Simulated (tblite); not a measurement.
# C2H6MgS (MgMe(SMe)): GFN1-xTB

What is the energy difference between two shapes of C2H6MgS (MgMe(SMe)) at GFN1-xTB? 

Program for the calculation: tblite 0.8.0.

13 further runs of the same task are left out: 13 set aside as unsound or not needed.

### Step 1. The structure to begin with

C2H6MgS has 10 atoms, charge 0, and is taken as a singlet. As SMILES, `[CH3][Mg][S]C`. The shape was relaxed beforehand at GFN1-xTB.

Bond lengths: Mg1–C2 2.087 Å, Mg1–S6 2.248 Å, S6–C7 1.817 Å, C2–H3 1.090 Å, C2–H4 1.089 Å, C2–H5 1.092 Å, C7–H8 1.089 Å, C7–H9 1.090 Å, C7–H10 1.089 Å. Some angles: C2–Mg1–S6 147.5°, Mg1–S6–C7 118.7°, Mg1–C2–H3 111.4°, Mg1–C2–H4 112.8°, Mg1–C2–H5 107.1°, S6–C7–H8 111.9°, S6–C7–H9 105.8°, S6–C7–H10 111.8°, H3–C2–H4 108.3°, H3–C2–H5 108.6°.

### Step 2. Vibrational wavenumbers at GFN1-xTB

Input file geom.xyz:

```xyz
10

Mg     0.141591    -0.237375     0.716523
C      0.586682    -1.401732     2.389867
H     -0.311683    -1.638192     2.959633
H      1.300253    -0.923980     3.059474
H      1.022967    -2.334389     2.025176
S     -0.165984    -0.155956    -1.509333
C     -0.579449     1.439220    -2.274234
H     -1.508045     1.850259    -1.880295
H     -0.707771     1.235224    -3.337063
H      0.221418     2.166932    -2.149747
```

Input file job.py:

```python
# GFN1-xTB harmonic vibrations
import json
import numpy as np
from tblite.interface import Calculator
from tblite.interface import symbols_to_numbers
from ase.data import atomic_masses

symbols = list(map(str, np.loadtxt("geom.xyz", skiprows=2, usecols=0, dtype=str, ndmin=1)))
numbers = np.array(symbols_to_numbers(symbols))
positions = np.loadtxt("geom.xyz", skiprows=2, usecols=(1, 2, 3), ndmin=2) / 0.52917721

calc = Calculator("GFN1-xTB", numbers, positions, charge=0, uhf=0)
calc.set("verbosity", 0)
calc.set("accuracy", 0.01)
wfn = calc.singlepoint()
h = 0.005  # bohr
n = positions.size
H, D = np.zeros((n, n)), np.zeros((n, 3))
for a in range(n):
    g, d = [], []
    for sign in (1, -1):
        x = positions.ravel().copy()
        x[a] += sign * h
        calc.update(x.reshape(-1, 3))
        y = calc.singlepoint()
        g.append(y.get('gradient').ravel())
        d.append(y.get('dipole'))
    H[a], D[a] = (g[0] - g[1]) / (2 * h), (d[0] - d[1]) / (2 * h)
mass = np.repeat(atomic_masses[numbers], 3)
H = (H + H.T) / 2 / np.sqrt(np.outer(mass, mass))
# project out translations and rotations
com = positions - atomic_masses[numbers] @ positions / atomic_masses[numbers].sum()
T = [np.tile(v, len(numbers)) for v in np.eye(3)] + [np.cross(com, v).ravel() for v in np.eye(3)]
U, sv, _ = np.linalg.svd((np.array(T) * np.sqrt(mass)).T)
Q = U[:, (sv > 1e-3 * sv.max()).sum():]
w, V = np.linalg.eigh(Q.T @ H @ Q)
freq = np.sign(w) * np.sqrt(np.abs(w)) * 5140.487
inten = (((Q @ V).T / np.sqrt(mass)) @ D) ** 2
inten = inten.sum(axis=1) * 974.88
print(f"E = {wfn.get('energy'):.8f} Eh, max gradient {np.abs(wfn.get('gradient')).max():.2e} Eh/bohr")
print("mode   frequency/cm^-1   IR/(km/mol)")
for i, (v, s) in enumerate(zip(freq, inten), 1):
    print(f"{i:4d} {v:14.2f} {s:14.3f}")
zpe = freq[freq > 0].sum() / 2 / 219474.63
print(f"imaginary modes: {(freq < -10).sum()}, zero-point energy {zpe:.6f} Eh = {zpe * 627.5095:.4f} kcal/mol")
out = {k: np.asarray(wfn.get(k)).tolist() for k in ("energy", "gradient", "charges", "dipole", "orbital-energies", "orbital-occupations")}
out.update(symbols=symbols, positions=(positions * 0.529177210903).tolist(), frequencies=freq.tolist(), intensities=inten.tolist(), zpe=zpe)
json.dump(out, open("results.json", "w"))
```

On the command line:

```bash
$ python job.py
```

The log of the run:

```text
E = -11.84900827 Eh, max gradient 1.41e-05 Eh/bohr
mode   frequency/cm^-1   IR/(km/mol)
   1          13.29          0.879
   2          41.54          1.018
   3          44.21          0.440
   4          65.90          3.772
   5         128.85          8.684
   6         323.09          2.582
   7         488.19        147.662
   8         502.07        114.179
   9         518.23        167.892
  10         775.99          6.477
  11         959.81         17.897
  12         962.33          9.288
  13        1162.62          1.091
  14        1328.81          2.053
  15        1449.20          5.104
  16        1459.62          5.546
  17        1464.59          6.610
  18        1467.06          6.796
  19        2989.19         20.192
  20        3033.26         34.199
  21        3039.28         22.036
  22        3057.15         19.038
  23        3073.94         15.196
  24        3077.67         10.804
imaginary modes: 0, zero-point energy 0.071593 Eh = 44.9256 kcal/mol
```

Wall time 1.3 s (1 thread of Intel Xeon at 2.50GHz (Skylake/Cascade Lake), shared host).

### Step 3. The distorted shape: energy and gradient at GFN1-xTB

Input file xtb_job.py:

```python
import json
import numpy as np
from ase import Atom, Atoms
from tblite.ase import TBLite
from ase.units import kcal, mol as mol_
from ase.units import Debye

molecule = Atoms([
    Atom("Mg", (0.492263, -1.895207, -0.322738)),
    Atom("C", (0.212623, -1.170217, 1.647182)),
    Atom("H", (-0.852087, -1.002887, 1.816162)),
    Atom("H", (0.883210, 0.074720, 1.760630)),
    Atom("H", (0.581923, -1.830357, 2.427312)),
    Atom("S", (-0.031877, -0.735757, -2.299998)),
    Atom("C", (-0.585237, 0.768593, -1.431288)),
    Atom("H", (-1.337037, 0.517833, -0.680808)),
    Atom("H", (-1.024017, 1.420333, -2.182068)),
    Atom("H", (0.267583, 1.267553, -0.969988)),
])
start = molecule.get_positions()

molecule.calc = TBLite(
    method="GFN1-xTB",
    charge=0,
    accuracy=0.1,
    spin_polarization=1.0,
    verbosity=0,
)
print(f"E: {molecule.get_potential_energy() / (kcal / mol_):.6f} kcal/mol")
print(f"Dipole: {np.linalg.norm(molecule.get_dipole_moment()) / Debye:.4f} D")
for a, q in zip(molecule, molecule.get_charges()):
    print(f"{a.symbol}{a.index + 1} {q:+.4f}")
print("Forces (eV/angstrom):")
for a, F in zip(molecule, molecule.get_forces()):
    print(f"{a.symbol:<2} {F[0]:11.6f} {F[1]:11.6f} {F[2]:11.6f}")
json.dump(dict(energy=molecule.get_potential_energy(), forces=molecule.get_forces().tolist(), dipole=molecule.get_dipole_moment().tolist(), charges=molecule.get_charges().tolist(),
               symbols=molecule.get_chemical_symbols(), start=start.tolist(), final=molecule.positions.tolist()), open("results.json", "w"))
```

On the command line:

```bash
$ python xtb_job.py
```

The log of the run:

```text
E: -7410.008800 kcal/mol
Dipole: 2.0776 D
Mg1 +0.3291
C2 -0.2359
H3 +0.0437
H4 +0.0107
H5 +0.0377
S6 -0.2579
C7 -0.0140
H8 +0.0274
H9 +0.0336
H10 +0.0257
Forces (eV/angstrom):
Mg   -0.201131    0.654689   -0.273074
C     1.840086    3.023312    0.207704
H     0.101058    0.223928   -0.044558
H    -2.049807   -3.792512   -0.334089
H     0.155362    0.231059    0.101218
S     0.129223   -0.309810    0.274398
C     0.172498   -0.327954   -0.030927
H    -0.044178    0.154795    0.046125
H    -0.023301    0.017630    0.009025
H    -0.079812    0.124864    0.044178
```

Run time: 0.43 s. Hardware: 1 thread of Intel Xeon at 2.50GHz (Skylake/Cascade Lake), shared host.

### Step 4. What came out

At GFN1-xTB:

| quantity | value |
| --- | --- |
| first shape: total energy | -11.84901 Eh |
| first shape: dipole moment | 1.88 D |
| first shape: HOMO energy | -10.32 eV |
| first shape: LUMO energy | -7.18 eV |
| first shape: HOMO–LUMO gap | 3.15 eV |
| first shape: largest force on an atom | 0.001 eV/Å |
| first shape: lowest harmonic wavenumber | 13 cm⁻¹ |
| first shape: highest harmonic wavenumber | 3078 cm⁻¹ |
| first shape: zero-point energy | 188.0 kJ/mol |
| distorted shape: total energy | -11.80860 Eh |
| distorted shape: dipole moment | 2.08 D |
| distorted shape: largest force on an atom | 4.324 eV/Å |
| energy change with the atoms displaced | 1.100 eV |

**Reading.** With the atoms displaced the energy rises by 1.10 eV (106 kJ/mol). All 24 modes (first shape) are real, though the softest (13 cm⁻¹) is within numerical noise. Mulliken charges (first shape) run from -0.28 on C2 to +0.35 on Mg1. Mulliken charges (distorted shape) run from -0.26 on S6 to +0.33 on Mg1.
